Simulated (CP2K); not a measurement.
**GFN2-xTB run of CH4FGeN (SMILES [H]/N=[C](/F)[GeH3])**

Aim: the vertical ionisation energy of CH4FGeN at GFN2-xTB, from 2 runs. 

The results are computed with CP2K 2026.2.

9 further runs of the same task are left out: 4 that didn't finish, 5 set aside as unsound or not needed.

## (1) The structure to begin with

CH4FGeN: 8 atoms, total charge 0, spin state singlet. SMILES: `[H]/N=[C](/F)[GeH3]`. The coordinates come from a PBE0-D4/def2-TZVP relaxation.

Bond lengths: N1–C2 1.246 Å, C2–F3 1.346 Å, C2–Ge4 1.978 Å, N1–H5 1.016 Å, Ge4–H6 1.532 Å, Ge4–H7 1.534 Å, Ge4–H8 1.532 Å. Angles: N1–C2–F3 117.4°, N1–C2–Ge4 131.1°, F3–C2–Ge4 111.5°, C2–N1–H5 111.2°, C2–Ge4–H6 108.9°, C2–Ge4–H7 106.6°, C2–Ge4–H8 108.9°, H6–Ge4–H7 111.0°, H6–Ge4–H8 110.4°, H7–Ge4–H8 111.0°.

## (2) A single-point energy at GFN2-xTB

job.inp

```
&GLOBAL
 PROJECT_NAME job
 RUN_TYPE ENERGY
 PRINT_LEVEL MEDIUM
&END GLOBAL

&FORCE_EVAL
 METHOD QS
 &DFT
  # Quickstep
  &QS
   METHOD XTB
   EPS_DEFAULT 1.0E-10
   &XTB
    GFN_TYPE TBLITE
    &TBLITE
     METHOD GFN2
    &END TBLITE
    CHECK_ATOMIC_CHARGES F
   &END XTB
  &END QS
  # no periodic images
  &POISSON
   PERIODIC NONE
   POISSON_SOLVER ANALYTIC
  &END POISSON
  # self-consistent field
  &SCF
   SCF_GUESS ATOMIC
   EPS_SCF 1.0E-07
   MAX_SCF 150
   ADDED_MOS 8
   &DIAGONALIZATION
    ALGORITHM STANDARD
   &END DIAGONALIZATION
   &MIXING
    METHOD DIRECT_P_MIXING
    ALPHA 0.4
   &END MIXING
   &SMEAR ON
    METHOD FERMI_DIRAC
    ELECTRONIC_TEMPERATURE [K] 300
   &END SMEAR
  &END SCF
  &PRINT
   &MOMENTS
    PERIODIC F
    REFERENCE COM
    MAX_MOMENT 1
   &END MOMENTS
   &MO ON
    ENERGIES T
    OCCUPATION_NUMBERS T
    NDIGITS 6
    &EACH
     QS_SCF 0
    &END EACH
    ADD_LAST NUMERIC
   &END MO
   &HIRSHFELD OFF
   &END HIRSHFELD
  &END PRINT
 &END DFT
 &SUBSYS
  &CELL
   ABC 19.7 18.5 19.3
   PERIODIC NONE
  &END CELL
  &COORD
   UNIT bohr
   N      3.5827318     0.4200861    -0.6585696
   C      1.7160603     0.0515895     0.7286784
   F      2.1493745    -0.2401842     3.2170698
   Ge    -1.9273317    -0.1961536    -0.0670853
   H      3.0560651     0.6149169    -2.4942495
   H     -3.3376343     1.9027652     1.3422725
   H     -2.1726181     0.1353044    -2.9364454
   H     -2.8926038    -2.7960388     0.7628824
  &END COORD
  &TOPOLOGY
   &CENTER_COORDINATES
   &END CENTER_COORDINATES
  &END TOPOLOGY
 &END SUBSYS
&END FORCE_EVAL
```

The run is started by

```console
$ OMP_NUM_THREADS=1 cp2k.psmp job.inp > job.out
```

What it wrote:

```text
CP2K| version string:                                       CP2K version 2026.2
[...]
 GLOBAL| Method name                                                        CP2K
[...]
 GLOBAL| Run type                                                         ENERGY
[...]
                             - Atoms:                                          8
[...]
                             - Spherical basis functions:                     25
[...]
 Number of electrons:                                                         24
[...]
  *** SCF run converged in    15 steps ***
[...]
  Fermi energy:                                                -0.30326238120977
[...]
 TB_DIPOLE| Moment [Debye]         -1.93694762       0.02507917      -1.59342019
 TB_DIPOLE| Derivative [a.u.]       0.00000000       0.00000000       0.00000000
[...]
 ENERGY| Total FORCE_EVAL ( QS ) energy [hartree]            -13.710374685605005
[...]
```

Run time: 0.22 s. Hardware: 1 thread of Arm Neoverse V2, shared host.

## (3) The doublet cation at the same level

qs.inp

```
&global
    project qs
    run_type ENERGY
    print_level MEDIUM
&end global

&force_eval
    method Quickstep
    &dft
        charge 1
        multiplicity 2
        unrestricted_kohn_sham T
        &qs
            method XTB
            eps_default 1.0E-10
            &xtb
                gfn_type TBLITE
                &tblite
                    method GFN2
                &end tblite
                check_atomic_charges F
            &end xtb
        &end qs
        &poisson
            periodic NONE
            poisson_solver ANALYTIC
        &end poisson
        &scf
            scf_guess ATOMIC
            eps_scf 1.0E-07
            max_scf 150
            added_mos 8
            &diagonalization
                algorithm STANDARD
            &end diagonalization
            &mixing
                method DIRECT_P_MIXING
                alpha 0.4
            &end mixing
            &smear ON
                method FERMI_DIRAC
                electronic_temperature [K] 300
                fixed_magnetic_moment 1.0
            &end smear
        &end scf
        &print
            &moments
                periodic F
                reference COM
                max_moment 1
            &end moments
            &mo ON
                energies T
                occupation_numbers T
                ndigits 6
                &each
                    qs_scf 0
                &end each
                add_last NUMERIC
            &end mo
            &hirshfeld OFF
            &end hirshfeld
        &end print
    &end dft
    &subsys
        &cell
            abc [angstrom] 19.7 18.5 19.3
            periodic NONE
        &end cell
        &coord
            UNIT bohr
            N      3.5827318     0.4200861    -0.6585696
            C      1.7160603     0.0515895     0.7286784
            F      2.1493745    -0.2401842     3.2170698
            Ge    -1.9273317    -0.1961536    -0.0670853
            H      3.0560651     0.6149169    -2.4942495
            H     -3.3376343     1.9027652     1.3422725
            H     -2.1726181     0.1353044    -2.9364454
            H     -2.8926038    -2.7960388     0.7628824
        &end coord
        &topology
            &center_coordinates
            &end center_coordinates
        &end topology
    &end subsys
&end force_eval
```

The run is started by

```console
$ OMP_NUM_THREADS=1 cp2k.psmp -i qs.inp > qs.out 2>&1
```

What it wrote:

```text
CP2K| version string:                                       CP2K version 2026.2
[...]
 GLOBAL| Method name                                                        CP2K
[...]
 GLOBAL| Run type                                                         ENERGY
[...]
                             - Atoms:                                          8
[...]
                             - Spherical basis functions:                     25
[...]
 Number of electrons:                                                         12
[...]
  *** SCF run converged in    18 steps ***
[...]
  Fermi energy:                                                -0.61511607237080
[...]
 TB_DIPOLE| Moment [Debye]         -0.10600066       0.33993894      -2.59403047
 TB_DIPOLE| Derivative [a.u.]       0.00000000       0.00000000       0.00000000
[...]
 ENERGY| Total FORCE_EVAL ( QS ) energy [hartree]            -13.182840301705838
[...]
```

It took 0.24 s on 1 thread of Arm Neoverse V2, shared host.

## (4) Results

At GFN2-xTB:

| quantity | value |
| --- | --- |
| singlet CH4FGeN: total energy | -13.71037 Eh |
| singlet CH4FGeN: dipole moment (from atomic charges alone) | 2.51 D |
| singlet CH4FGeN: HOMO energy | -10.87 eV |
| singlet CH4FGeN: LUMO energy | -7.36 eV |
| singlet CH4FGeN: HOMO–LUMO gap | 3.52 eV |
| singlet CH4FGeN: dispersion energy | -9.67 kJ/mol |
| doublet cation: total energy | -13.18284 Eh |
| doublet cation: HOMO energy (highest over α and β) | -18.09 eV |
| doublet cation: LUMO energy (lowest over α and β) | -17.78 eV |
| doublet cation: dispersion energy | -7.71 kJ/mol |
| vertical ionisation energy (to the doublet cation) | 14.355 eV |

What this shows: The vertical ionisation energy comes to 14.35 eV (331 kcal/mol). No empirical shift is applied, and without it xTB methods put this difference several eV too high. The dipole (singlet CH4FGeN) comes from point charges on the atoms alone, without atomic dipoles, so it is partial.
